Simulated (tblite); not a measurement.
# IPEA1-xTB run of C5H5NO4Ru (RuO4(py))

Aim: the solvation energy at fixed shape (ALPB, dioxane) of C5H5NO4Ru (RuO4(py)) at IPEA1-xTB, from 2 runs. Input form: a Python script.

Program for the calculation: tblite 0.8.0.

1 further run of the same task is left out (set aside as unsound or not needed).

**1. The system as given**

C5H5NO4Ru has 16 atoms, charge 0, and is taken as a singlet. SMILES: `[O]=[Ru](=[O])(=[O])(=[O])<-[n]1ccccc1`. The shape comes from GFN2-xTB, which is rough for such elements, and wasn't checked as a minimum. This is one conformer, not always the lowest.

Bond lengths: Ru1–O2 1.621 Å, Ru1–N3 2.451 Å, N3–C4 1.329 Å, C4–C5 1.385 Å, C5–C6 1.386 Å, C6–C7 1.386 Å, N3–C8 1.328 Å, C7–C8 1.385 Å, Ru1–O14 1.624 Å, Ru1–O15 1.623 Å, Ru1–O16 1.623 Å, C4–H9 1.084 Å, C5–H10 1.078 Å, C6–H11 1.080 Å, C7–H12 1.078 Å, C8–H13 1.084 Å. Some angles: O2–Ru1–N3 179.6°, O2–Ru1–O14 102.5°, O2–Ru1–O15 103.2°, O2–Ru1–O16 102.6°, N3–Ru1–O14 77.7°, N3–Ru1–O15 76.4°, N3–Ru1–O16 77.5°, O14–Ru1–O15 114.9°, O14–Ru1–O16 116.0°, O15–Ru1–O16 114.8°.

**2. A calculation of the kind “dissociation” at IPEA1-xTB**

Contents of molecule.xyz:

```xyz
16
RuO4(py)
Ru    -0.002280    -0.006750     2.731790
O     -0.051560     0.062040     4.350680
N      0.061350    -0.097650     0.283330
C     -0.983760    -0.575280    -0.383670
C     -1.077480    -0.510480    -1.764150
C     -0.042480     0.077340    -2.474990
C      1.046880     0.573110    -1.775510
C      1.055580     0.464590    -0.394460
H     -1.761760    -1.030710     0.217430
H     -1.942590    -0.911440    -2.267830
H     -0.083400     0.146160    -3.551940
H      1.875140     1.035900    -2.288000
H      1.885200     0.829170     0.199620
O      1.592720     0.009940     2.427160
O     -0.798570     1.332980     2.278090
O     -0.772980    -1.398910     2.412460
```

Contents of xtb_job.py:

```python
import json
import numpy as np
from tblite.interface import Calculator
from tblite.interface import symbols_to_numbers

symbols = list(map(str, np.loadtxt("molecule.xyz", skiprows=2, usecols=0, dtype=str, ndmin=1)))
numbers = np.array(symbols_to_numbers(symbols))
positions = np.loadtxt("molecule.xyz", skiprows=2, usecols=(1, 2, 3), ndmin=2) / 0.529177210903

def run(atoms, charge, uhf):
    tb = Calculator("IPEA1-xTB", numbers[atoms], positions[atoms], charge=charge, uhf=uhf)
    tb.set("verbosity", 0)
    return tb.singlepoint()

sp = run(list(range(len(numbers))), 0, 0)
a, b = [0, 1, 2, 3, 4, 5, 6, 7, 8, 9, 10, 11, 13, 14, 15], [12]  # atoms on either side of the bond
channels = [[0, 1, 0, 1], [1, 0, -1, 0]]  # charge and unpaired electrons of a, then of b
print(f"whole molecule: E = {sp.get('energy'):.8f} Eh")
print("fragment a:", " ".join(symbols[i] for i in a), "  fragment b:", " ".join(symbols[i] for i in b))
de = []
for qa, na, qb, nb in channels:
    ea, eb = run(a, qa, na).get("energy"), run(b, qb, nb).get("energy")
    de.append(float(ea + eb - sp.get("energy")))
    print(f"a({qa:+d}, {na}) + b({qb:+d}, {nb}): E(a) = {ea:.6f}, E(b) = {eb:.6f} Eh, snapping energy {de[-1] * 627.5095:.3f} kcal/mol")
out = {k: np.asarray(sp.get(k)).tolist() for k in ("energy", "gradient", "charges", "dipole", "orbital-energies", "orbital-occupations")}
out.update(symbols=symbols, positions=(positions * 0.529177210903).tolist(), snap=de)
json.dump(out, open("results.json", "w"))
```

The run is started by

```console
$ python xtb_job.py
```

Output:

```text
whole molecule: E = -40.64198024 Eh
fragment a: Ru O N C C C C C H H H H O O O   fragment b: H
a(+0, 1) + b(+0, 1): E(a) = -39.944000, E(b) = -0.386674 Eh, snapping energy 195.347 kcal/mol
a(+1, 0) + b(-1, 0): E(a) = -39.445977, E(b) = -0.620929 Eh, snapping energy 360.865 kcal/mol
```

It took 0.71 s on 1 thread of Intel Xeon at 2.50GHz (Skylake/Cascade Lake), shared host; peak memory 0.068 GiB.

**3. A calculation of the kind “dissociation” at IPEA1-xTB (ALPB dioxane)**

molecule.xyz is that of step 2.

Contents of run.py:

```python
"""IPEA1-xTB bond snapping energies"""
import json
import numpy as np
from tblite.interface import Calculator
from tblite.interface import symbols_to_numbers

symbols = list(map(str, np.loadtxt("molecule.xyz", skiprows=2, usecols=0, dtype=str, ndmin=1)))
numbers = np.array(symbols_to_numbers(symbols))
positions = np.loadtxt("molecule.xyz", skiprows=2, usecols=(1, 2, 3), ndmin=2) / 0.529177210903

def run(atoms, charge, uhf):
    calculator = Calculator("IPEA1-xTB", numbers[atoms], positions[atoms], charge=charge, uhf=uhf)
    calculator.set("verbosity", 0)
    calculator.add("alpb-solvation", "dioxane")
    return calculator.singlepoint()

result = run(list(range(len(numbers))), 0, 0)
a, b = [0, 1, 2, 3, 4, 5, 6, 7, 8, 9, 10, 11, 12, 13, 15], [14]  # atoms on either side of the bond
channels = [[0, 0, 0, 0], [1, 1, -1, 1], [-1, 1, 1, 1]]  # charge and unpaired electrons of a, then of b
print(f"whole molecule: E = {result.get('energy'):.8f} Eh")
print("fragment a:", " ".join(symbols[i] for i in a), "  fragment b:", " ".join(symbols[i] for i in b))
de = []
for qa, na, qb, nb in channels:
    ea, eb = run(a, qa, na).get("energy"), run(b, qb, nb).get("energy")
    de.append(float(ea + eb - result.get("energy")))
    print(f"a({qa:+d}, {na}) + b({qb:+d}, {nb}): E(a) = {ea:.6f}, E(b) = {eb:.6f} Eh, snapping energy {de[-1] * 2625.4996:.3f} kJ/mol")
out = {k: np.asarray(result.get(k)).tolist() for k in ("energy", "gradient", "charges", "dipole", "orbital-energies", "orbital-occupations")}
out.update(symbols=symbols, positions=(positions * 0.529177210903).tolist(), snap=de)
json.dump(out, open("results.json", "w"))
```

The run is started by

```console
$ python run.py
```

Output:

```text
whole molecule: E = -40.66259723 Eh
fragment a: Ru O N C C C C C H H H H H O O   fragment b: O
a(+0, 0) + b(+0, 0): E(a) = -36.011080, E(b) = -4.313256 Eh, snapping energy 888.107 kJ/mol
a(+1, 1) + b(-1, 1): E(a) = -35.535332, E(b) = -4.677389 Eh, snapping energy 1181.149 kJ/mol
a(-1, 1) + b(+1, 1): E(a) = -36.329710, E(b) = -3.635496 Eh, snapping energy 1831.000 kJ/mol
```

Wall time 2 s (1 thread of Intel Xeon at 2.50GHz (Skylake/Cascade Lake), shared host); peak memory 0.068 GiB.

**4. Summary of results**

Level: IPEA1-xTB.

```
                                        quantity         value
                         gas phase: total energy  -40.64198 Eh
                        gas phase: dipole moment        7.29 D
                          gas phase: HOMO energy     -12.49 eV
                          gas phase: LUMO energy     -10.18 eV
                        gas phase: HOMO–LUMO gap       2.31 eV
             gas phase: largest force on an atom    0.834 eV/Å
                     ALPB, dioxane: total energy  -40.66260 Eh
                    ALPB, dioxane: dipole moment        7.53 D
                      ALPB, dioxane: HOMO energy     -12.18 eV
                      ALPB, dioxane: LUMO energy      -9.88 eV
                    ALPB, dioxane: HOMO–LUMO gap       2.31 eV
         ALPB, dioxane: largest force on an atom    0.775 eV/Å
energy change from gas to solvent at fixed shape     -0.561 eV
```

**Reading.** The solvent model (ALPB, dioxane) lowers the energy by 0.56 eV (−12.9 kcal/mol) at the same shape. The largest force (ALPB, dioxane) is 0.78 eV/Å: the shape isn't a stationary point for this species at this level. The largest force (gas phase) is 0.83 eV/Å: the shape isn't a stationary point for this species at this level. Mulliken charges (gas phase) run from -0.27 on O14 to +0.83 on Ru1.
